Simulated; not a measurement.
# MnPt3: one candidate structure, part 3 of 3

Where does MnPt3 go from the start given, Ni3Sn (D0_19) type (P6_3/mmc, No. 194)?

DFT PBE, scalar-relativistic, plane waves, PAW.

## (4) Relaxing cell and atoms

input.yaml reads:

```yaml
crystal:
  lattice:
    - [5.5533328931, 0.0, 0.0]
    - [-2.7766664465, 4.8093273611, 0.0]
    - [0.0, 0.0, 4.5640005186]
  atoms:
    - { symbol: Mn, position: [0.3333333333, 0.6666666667, 0.25], spin: 4.18 }
    - { symbol: Mn, position: [0.6666666667, 0.3333333333, 0.75], spin: 4.18 }
    - { symbol: Pt, position: [0.8330852304, 0.6661704609, 0.25], spin: 0.17 }
    - { symbol: Pt, position: [0.1669147696, 0.8330852304, 0.75], spin: 0.17 }
    - { symbol: Pt, position: [0.3338295391, 0.1669147696, 0.25], spin: 0.17 }
    - { symbol: Pt, position: [0.1669147696, 0.3338295391, 0.75], spin: 0.17 }
    - { symbol: Pt, position: [0.8330852304, 0.1669147696, 0.25], spin: 0.17 }
    - { symbol: Pt, position: [0.6661704609, 0.8330852304, 0.75], spin: 0.17 }
basis:
  ecutwfc: 420
kpoints:
  mp_grid: { grid: [12, 12, 8] }
hamiltonian:
  xc: pbe
scf:
  occupations: { method: gaussian, width: 0.1 }
output:
  forces: true
  stress: true
  eigenvalues: true
  populations: true
magnetization:
  spin_polarized: true
relax:
  adjacent_minimum: "off"
  f_tol: 0.01
  max_steps: 80
  cell: { stress_tol: 0.05 }
```

Run with:

```sh
dft run input.yaml --threads 1 --pin off --max-ram 2560MiB --backend cpu --events-out ev --progress --plain --runs-dir out
```

The program printed:

```text
Warning: RAYON_NUM_THREADS=1 ignored (pool sized by the plan → 1); use --threads N
Engine: dft, x86_64-unknown-linux-gnu
Pseudopotentials: kind: paw
Pseudopotential: Mn, paw, valence charge 15, recommended cutoff 420 eV (normal), Mn.paw
Pseudopotential: Pt, paw, valence charge 18, recommended cutoff 420 eV (normal), Pt.paw
Functional definition: PBE
  parameter kappa = 0.804
  parameter beta = 0.06672455060314922
  exchange = pbe_x(kappa = kappa, mu = beta*pi^2/3)
  correlation = pbe_c(beta = beta)
Crystal: 8 atoms, lattice volume = 121.894 Å³
Basis set: ecut = 420 eV, 2355 PW (Γ), exchange–correlation on 80×80×64 points (8 copies of the dense FFT grid, shifted against one another)
Bands: 89, of which v1, the nominal top of the filled ones, is band 69 counted from 1 (68 counted from 0)
Symmetry: 24 space group operations
Space group: P63/mmc (ITA 194), of the structure as read, at distance tolerance 5.0e-5 Å
Magnetic group: BNS 194.263 (UNI 1493), of the structure as read, at distance tolerance 5.0e-5 Å
k-points: 95 of 1152
Non-local potential: Mn, projectors of the file, l = 0: 3, l = 1: 2, l = 2: 3, l = 3: 1
Non-local potential: Pt, projectors of the file, l = 0: 3, l = 1: 2, l = 2: 2, l = 3: 1
PAW form: soft (Blöchl's): semilocal exchange-correlation on the pseudo side does not see the compensation charge
PAW one-centre angular grid: Mn, 590 points (default); XC on 64 Gauss nodes
PAW one-centre angular grid: Pt, 590 points (default); XC on 64 Gauss nodes
Initial density: superposition of atomic densities (chi_scale 0.1, normalization cell, long waves kept (reshape's long-wave potential 0.01 eV rms))
Starting moments: Σ|m| = 9.38 μB on 8 of 8 sites
Initial wavefunctions: pseudopotential atomic-orbital guess
Functional: x = pbe(κ = 0.804, μ = 0.2195149727645171), c = pbe(β = 0.06672455060314922)
SCF iter   1: F=—  HF=-82940.472487 eV  |F-HF|=—  |Δ(HF+E_count)|=         —  Δρ=7.54e-2 (↑7.54e-2 ↓7.37e-2)  dr2=4.00e1  dr2_m=8.72e-2  M=8.350 μB ∫|m|=8.648 μB  β_m=0.30  ethr=3.10e-3  ⟨swp⟩=5.0  Hψ=51691  notcnv=0  defer=534
Mixer restart at iter 1: flushing history
preconditioner: auto → Kerker (q_TF=auto, 2.785 Å⁻¹)  [metal: Δε(μ)=0.005 eV  Ē_g=8.650 eV  σ=0.100 eV  W_gap=0.03  n_scr=46 (ndim 8)  ℏωp=28.9 eV  f_vac=0.000  D(μ)=7.21/eV (n_scr^D=70)]
spin=Collinear: Kerker preconditioning applied to the charge; magnetization (m = ρ↑ − ρ↓) channel mixes plain (no charge-response kernel on spin).
SCF iter   2: F=—  HF=-82940.049762 eV  |F-HF|=—  |Δ(HF+E_count)|=   4.23e-1  Δρ=4.78e-2 (↑4.12e-2 ↓4.78e-2)  dr2=1.70e1  dr2_m=2.71e-2  M=8.272 μB ∫|m|=8.650 μB  β_m=0.50  ethr=3.10e-3  ⟨swp⟩=2.4  Hψ=29485  notcnv=0  defer=1946
SCF iter   3: F=—  HF=-82938.145227 eV  |F-HF|=—  |Δ(HF+E_count)|=    1.90e0  Δρ=1.34e-2 (↑1.11e-2 ↓1.34e-2)  dr2=1.66e0  dr2_m=9.35e-3  M=8.265 μB ∫|m|=8.737 μB  β_m=0.57  ethr=3.10e-3  ⟨swp⟩=2.6  Hψ=27587  notcnv=0  defer=1963
SCF iter   4: F=—  HF=-82937.707463 eV  |F-HF|=—  |Δ(HF+E_count)|=   4.38e-1  Δρ=1.04e-2 (↑1.04e-2 ↓8.31e-3)  dr2=2.82e-1  dr2_m=2.42e-3  M=8.380 μB ∫|m|=8.829 μB  β_m=0.76  ethr=1.21e-3  ⟨swp⟩=2.1  Hψ=21433  notcnv=0  defer=1963
SCF iter   5: F=—  HF=-82937.973883 eV  |F-HF|=—  |Δ(HF+E_count)|=         —  Δρ=6.71e-3 (↑2.13e-3 ↓6.71e-3)  dr2=5.55e-2  dr2_m=1.51e-2  M=8.607 μB ∫|m|=9.006 μB  β_m=0.76  ethr=2.04e-4  ⟨swp⟩=2.0  Hψ=26972  notcnv=0  defer=1964
Mixer restart at iter 5: flushing history
SCF iter   6: F=—  HF=-82938.005661 eV  |F-HF|=—  |Δ(HF+E_count)|=   3.18e-2  Δρ=3.59e-3 (↑3.59e-3 ↓2.84e-3)  dr2=5.51e-3  dr2_m=1.01e-2  M=8.665 μB ∫|m|=9.059 μB  β_m=0.88  ethr=4.02e-5  ⟨swp⟩=2.0  Hψ=27781  notcnv=0  defer=1964
SCF iter   7: F=—  HF=-82938.004143 eV  |F-HF|=—  |Δ(HF+E_count)|=   1.52e-3  Δρ=1.36e-3 (↑1.36e-3 ↓1.19e-3)  dr2=9.59e-3  dr2_m=3.74e-5  M=8.663 μB ∫|m|=9.051 μB  β_m=0.83  ethr=3.99e-6  ⟨swp⟩=2.0  Hψ=29297  notcnv=0  defer=1961
SCF iter   8: F=—  HF=-82938.001840 eV  |F-HF|=—  |Δ(HF+E_count)|=   2.30e-3  Δρ=4.98e-4 (↑4.98e-4 ↓4.71e-4)  dr2=5.96e-4  dr2_m=4.31e-6  M=8.679 μB ∫|m|=9.069 μB  β_m=0.92  ethr=3.99e-6  ⟨swp⟩=2.0  Hψ=30197  notcnv=0  defer=1961
SCF iter   9: F=—  HF=-82938.002486 eV  |F-HF|=—  |Δ(HF+E_count)|=   6.46e-4  Δρ=2.81e-4 (↑2.81e-4 ↓2.06e-4)  dr2=2.32e-4  dr2_m=3.29e-6  M=8.676 μB ∫|m|=9.067 μB  β_m=0.96  ethr=4.32e-7  ⟨swp⟩=2.1  Hψ=25261  notcnv=0  defer=1961
SCF iter  10: F=—  HF=-82938.002502 eV  |F-HF|=—  |Δ(HF+E_count)|=   1.66e-5  Δρ=2.19e-5 (↑2.19e-5 ↓2.01e-5)  dr2=3.24e-6  dr2_m=1.18e-8  M=8.674 μB ∫|m|=9.066 μB  β_m=0.98  ethr=1.68e-7  ⟨swp⟩=2.0  Hψ=24329  notcnv=0  defer=1961
SCF iter  11: F=—  HF=-82938.002503 eV  |F-HF|=—  |Δ(HF+E_count)|=   2.62e-7  Δρ=4.74e-6 (↑4.73e-6 ↓4.74e-6)  dr2=1.56e-7  dr2_m=6.46e-9  M=8.674 μB ∫|m|=9.066 μB  β_m=0.99  ethr=2.35e-9  ⟨swp⟩=2.0  Hψ=23141  notcnv=0  defer=1961
SCF iter  12: F=—  HF=-82938.002503 eV  |F-HF|=—  |Δ(HF+E_count)|=   4.00e-9  Δρ=2.03e-6 (↑2.03e-6 ↓1.20e-6)  dr2=1.07e-8  dr2_m=5.32e-10  M=8.674 μB ∫|m|=9.066 μB  β_m=0.99  ethr=1.13e-10  ⟨swp⟩=2.0  Hψ=23627  notcnv=0  defer=1961
SCF iter  13: F=-82938.002503 eV  HF=-82938.002503 eV  |F-HF|=1.91e-9  |Δ(HF+E_count)|=  7.86e-10  Δρ=6.82e-7 (↑5.37e-7 ↓6.82e-7)  dr2=2.19e-9  dr2_m=7.41e-11  M=8.674 μB ∫|m|=9.066 μB  ethr=7.74e-12  ⟨swp⟩=8.0  Hψ=68886  notcnv=0
SCF 1 converged in 13 iterations: F = -82938.002503 eV  dr2 = 2.19e-9
relax step   1: F+E_penalty+E_count = -82938.00250272 eV  Δ(F+E_penalty+E_count) = +0.000e0 eV  max|allowed force component| = 5.514e-3 eV/Å  Δτ_max = 0.0000 Å  P = +0.050 GPa  Ω = 121.894 Å³  (13 SCF iters, dr2 threshold 1.00e-7 eV, accepted)
[... 15 lines left out ...]
relax step   2: F+E_penalty+E_count = -82938.00354876 eV  Δ(F+E_penalty+E_count) = -1.046e-3 eV  max|allowed force component| = 3.289e-3 eV/Å  Δτ_max = 0.0005 Å  P = -0.078 GPa  Ω = 121.977 Å³  energy of the carried Pulay correction = -3.151e-5 eV  (7 SCF iters, dr2 threshold 8.00e-7 eV, accepted)
[... 13 lines left out ...]
relax step   3: F+E_penalty+E_count = -82938.00360575 eV  Δ(F+E_penalty+E_count) = -5.700e-5 eV  max|allowed force component| = 3.510e-3 eV/Å  Δτ_max = 0.0002 Å  P = +0.062 GPa  Ω = 121.893 Å³  energy of the carried Pulay correction = +7.712e-6 eV  (8 SCF iters, dr2 threshold 5.24e-8 eV, accepted)
[... 12 lines left out ...]
relax step   4: F+E_penalty+E_count = -82938.00359584 eV  Δ(F+E_penalty+E_count) = +9.916e-6 eV  max|allowed force component| = 1.708e-4 eV/Å  Δτ_max = 0.0001 Å  P = -0.003 GPa  Ω = 121.932 Å³  energy of the carried Pulay correction = -1.072e-5 eV  (7 SCF iters, dr2 threshold 1.06e-8 eV, accepted)
[... 12 lines left out ...]
relax step   5: F+E_penalty+E_count = -82938.00361601 eV  Δ(F+E_penalty+E_count) = -2.018e-5 eV  max|allowed force component| = 1.575e-4 eV/Å  Δτ_max = 0.0000 Å  P = -0.003 GPa  Ω = 121.932 Å³  stress off target by 4.66e-3 GPa  SCF on the basis re-selected at this cell (its energy is not comparable with the rows above)  (7 SCF iters)
basis re-selected at this cell: Δ(F+E_penalty+E_count) = -2.018e-5 eV, ΔP = -0.000 GPa vs the last step (what re-selecting the basis moved, of the pressure what is left beyond the Pulay correction that the steps carried, after the strain that the cell walked since its last selection, with what the two solves' SCF thresholds leave and, on support functions, any second-order correction that the steps lacked; it is no measure of the basis error at this ecutwfc). This SCF's stress stands 4.66e-3 GPa from its target on what of the cell is left free (relax.cell.stress_tol is 5.00e-2 GPa) and its largest allowed force component is 1.58e-4 eV/Å (relax.f_tol is 1.00e-2 eV/Å): within both
SCF converged after 7 iterations
Magnetization: 8.6689 μB (73.3345 up, 64.6655 down)
Absolute magnetization: 9.0658 μB (∫|ρ↑−ρ↓|, with the PAW one-centre terms)
Spin contamination: 0.4690 ħ² per cell (⟨S²⟩ above its minimum at these occupations)
Per-site moments (μB) at R_I (Å): [(3.8126325663528893, 1.143619775009783), (3.812632566352891, 1.1436197750097832), (0.16393195241812206, 1.1423460501288505), (0.1639319524181207, 1.142346050128851), (0.1639319524181216, 1.142346050128851), (0.16393195241812078, 1.1423460501288505), (0.16393195241812084, 1.1423460501288505), (0.16393195241812142, 1.1423460501288505)]
Free energy (F): -82938.003616 eV
Harris-Foulkes:  -82938.003616 eV  (|F-HF|=4.37e-11)
Internal energy: -82937.962334 eV  (E = F + TS)
E sigma→0 (E₀):  -82937.982975 eV
Entropy (-TS):   -0.041282 eV (-5.160 meV/atom)
Fermi energy:    20.685271 eV
--- Per-component energies (eV) ---
  E_band       = -1344.066068
  E_kinetic    = 4426.939713
  E_local      = -12800.773343  (includes V_loc(G=0)·N_el)
  E_nonlocal   = 1692.362026
  E_hartree    = 4891.246097
  E_xc         = -1796.312104
  E_vxc        = -2105.615648  (∫ρ·V_xc dr)
  E_paw        = -59331.331311  (= ΣΔE_a)
  E_vpaw       = -2339.472205  (= ΣTr[D̂ρ^β])
  E_aug_tail   = 0.001205  (compensation charges beyond the density's cutoff)
  E_ewald      = -20020.094618
  E_smearing   = -0.041282  (= −TS)
  E_closure    = 0.000000  (closes the sum)
  Σ components = -82938.003616   (vs F -82938.003616, Δ=0.00e0)
--- Forces (eV/Å), atoms counted from 1 ---
  atom   1  Mn     0.00000000     0.00000000     0.00000000
  atom   2  Mn     0.00000000    -0.00000000     0.00000000
  atom   3  Pt    -0.00000000    -0.00015753     0.00000000
  atom   4  Pt     0.00013642    -0.00007876     0.00000000
  atom   5  Pt     0.00013642     0.00007876     0.00000000
  atom   6  Pt     0.00000000     0.00015753     0.00000000
  atom   7  Pt    -0.00013642     0.00007876     0.00000000
  atom   8  Pt    -0.00013642    -0.00007876     0.00000000
  max |Σ_I F_I| component: 2.08e-17 eV/Å
--- Stress (GPa, compression-positive) ---
       -0.004663       0.000000       0.000000
        0.000000      -0.004663       0.000000
        0.000000       0.000000      -0.000865
  P = ⅓ Tr σ = -0.0034 GPa (-0.034 kbar)
--- Band table (eV; the first three rows and the last of 190) ---
  k-point 0 ↑: bands = ["-77.6673", "-77.6475", "-77.6456", "-77.6456", "-77.6359", "-77.6359", "-60.2856", "-60.2855", "-32.1235", "-32.0604", "-32.0241", "-31.9834", "-31.9834", "-31.9687", "-31.9687", "-31.9122", "-31.9122", "-31.8571", "-31.7695", "-31.7695", "-31.7657", "-31.7657", "-31.7585", "-31.7547", "-31.7547", "-31.7305", "-29.0244", "-29.0244", "-29.0241", "-29.0241", "-29.0188", "-29.0186", "11.2072", "14.0863", "14.5100", "14.6648", "14.6648", "14.7144", "14.7237", "14.7237", "14.7759", "15.4375", "15.4375", "17.1053", "17.2569", "17.2569", "17.2648", "17.3937", "17.4879", "17.4879", "17.7711", "17.7711", "17.9589", "17.9589", "17.9753", "17.9753", "18.0052", "18.0052", "18.3183", "18.3431", "18.6225", "18.6225", "20.1925", "20.1925", "20.1990", "20.3111", "20.3111", "20.3816", "20.3816", "20.4955", "20.4955", "20.8351", "20.8862", "21.1239", "22.1919", "22.7395", "22.7395", "23.6281", "24.0827", "24.0827", "26.3573", "28.0258", "28.0258", "28.9647", "29.4384", "29.5509", "29.5509", "30.6484", "30.6484"]
[... 3 lines left out ...]
--- Relaxed structure (4 steps of the walk, 4 accepted, 1 SCFs on fresh bases) ---
  F+E_penalty+E_count = -82938.00361601 eV   max|allowed force component| = 1.575e-4 eV/Å   (the final SCF, on the basis selected at the relaxed cell)
  cell:  # Å, volume = 121.9318 Å³
    - [5.544822005618952, -2.8823193273995596e-11, 0.0]
    - [-2.7724110027845144, 4.801956716343406, 0.0]
    - [0.0, 0.0, 4.579426705756924]
  atoms:
    - { symbol: Mn, position: [0.3333333333333332, 0.6666666666666666, 0.24999999999999997] }
    - { symbol: Mn, position: [0.6666666666666667, 0.33333333333333326, 0.7499999999999999] }
    - { symbol: Pt, position: [0.8331477400646211, 0.6662954801292419, 0.24999999999999997] }
    - { symbol: Pt, position: [0.16685225993537905, 0.8331477400646211, 0.7499999999999999] }
    - { symbol: Pt, position: [0.333704519870758, 0.166852259935379, 0.24999999999999997] }
    - { symbol: Pt, position: [0.166852259935379, 0.333704519870758, 0.7499999999999999] }
    - { symbol: Pt, position: [0.8331477400646211, 0.16685225993537903, 0.24999999999999997] }
    - { symbol: Pt, position: [0.6662954801292419, 0.8331477400646209, 0.7499999999999999] }
--- Löwdin populations: 8 sites ---
  site symbol       q [e]    m [muB]
     0     Mn     14.4177     3.9516
     1     Mn     14.4177     3.9516
     2     Pt     17.9828     0.1442
     3     Pt     17.9828     0.1442
     4     Pt     17.9828     0.1442
     5     Pt     17.9828     0.1442
     6     Pt     17.9828     0.1442
     7     Pt     17.9828     0.1442
  spilling = 0.009186 (of n_electrons = 138.000000)
```

It took 4.6 min on 1 thread of AMD EPYC 9R45 (Zen 5), shared host; peak memory 1.5 GiB.

The steps of the relaxation:

| step | E - E(step 1) (eV/cell) | largest force component (eV/Å) | pressure (GPa) | volume (Å³) |
| --- | --- | --- | --- | --- |
| 1 | 0.0000 | 0.0055 | 0.05 | 121.89 |
| 2 | -0.0010 | 0.0033 | -0.08 | 121.98 |
| 3 | -0.0011 | 0.0035 | 0.06 | 121.89 |
| 4 | -0.0011 | 0.0002 | 0.00 | 121.93 |
| 5 | -0.0011 | 0.0002 | 0.00 | 121.93 |

Step 1 is the start. Step 5 repeats the geometry before it on a plane-wave basis chosen anew for that cell, so its energy need not be comparable with the rows above.

|  | before | after | change |
| --- | --- | --- | --- |
| a (Å) | 5.553 | 5.545 | -0.2 % |
| b (Å) | 5.553 | 5.545 | -0.2 % |
| c (Å) | 4.564 | 4.579 | +0.3 % |
| volume (Å³/atom) | 15.24 | 15.24 | 0.0 % |
| shortest distance (Å) | 2.773 | 2.769 | -0.1 % |
| space group (0.01 Å) | P6_3/mmc | P6_3/mmc | same |

Forces and stress were held to the start's 24 operations: a distortion of lower symmetry was not tested.

Site by site:

| atom | moment in the atom's sphere (μB) | Löwdin electrons |
| --- | --- | --- |
| Mn1 | 3.81 | 14.42 |
| Mn2 | 3.81 | 14.42 |
| Pt3 | 0.16 | 17.98 |
| Pt4 | 0.16 | 17.98 |
| Pt5 | 0.16 | 17.98 |
| Pt6 | 0.16 | 17.98 |
| Pt7 | 0.16 | 17.98 |
| Pt8 | 0.16 | 17.98 |

The Löwdin counts miss 1.27 of the 138 electrons, which the atomic orbitals do not span, so they are no charges.

## (5) Results

What follows sums up all 3 parts. Changes of volume or cell count from the first structure of part 1.

Formation energies count from the elements, computed with the same settings in runs not shown here.

```
                          quantity                                                                       value
                              cell  a = 5.545 Å, b = 5.545 Å, c = 4.579 Å, α = 90.00°, β = 90.00°, γ = 120.00°
                       space group                                                          P6_3/mmc (No. 194)
                            volume                                                               15.24 Å³/atom
                   gap on the mesh                                                                none (metal)
formation energy from the elements                                                              -0.270 eV/atom
                    largest moment                                                                     3.81 μB
```

**Reading.** The space group stayed P6_3/mmc, and from the first guess the volume went from 14.92 to 15.24 Å³/atom. With -0.27 eV/atom it lies under the elements, which doesn't yet make it stable against other compounds of them. Spin-orbit coupling is left out for Pt.
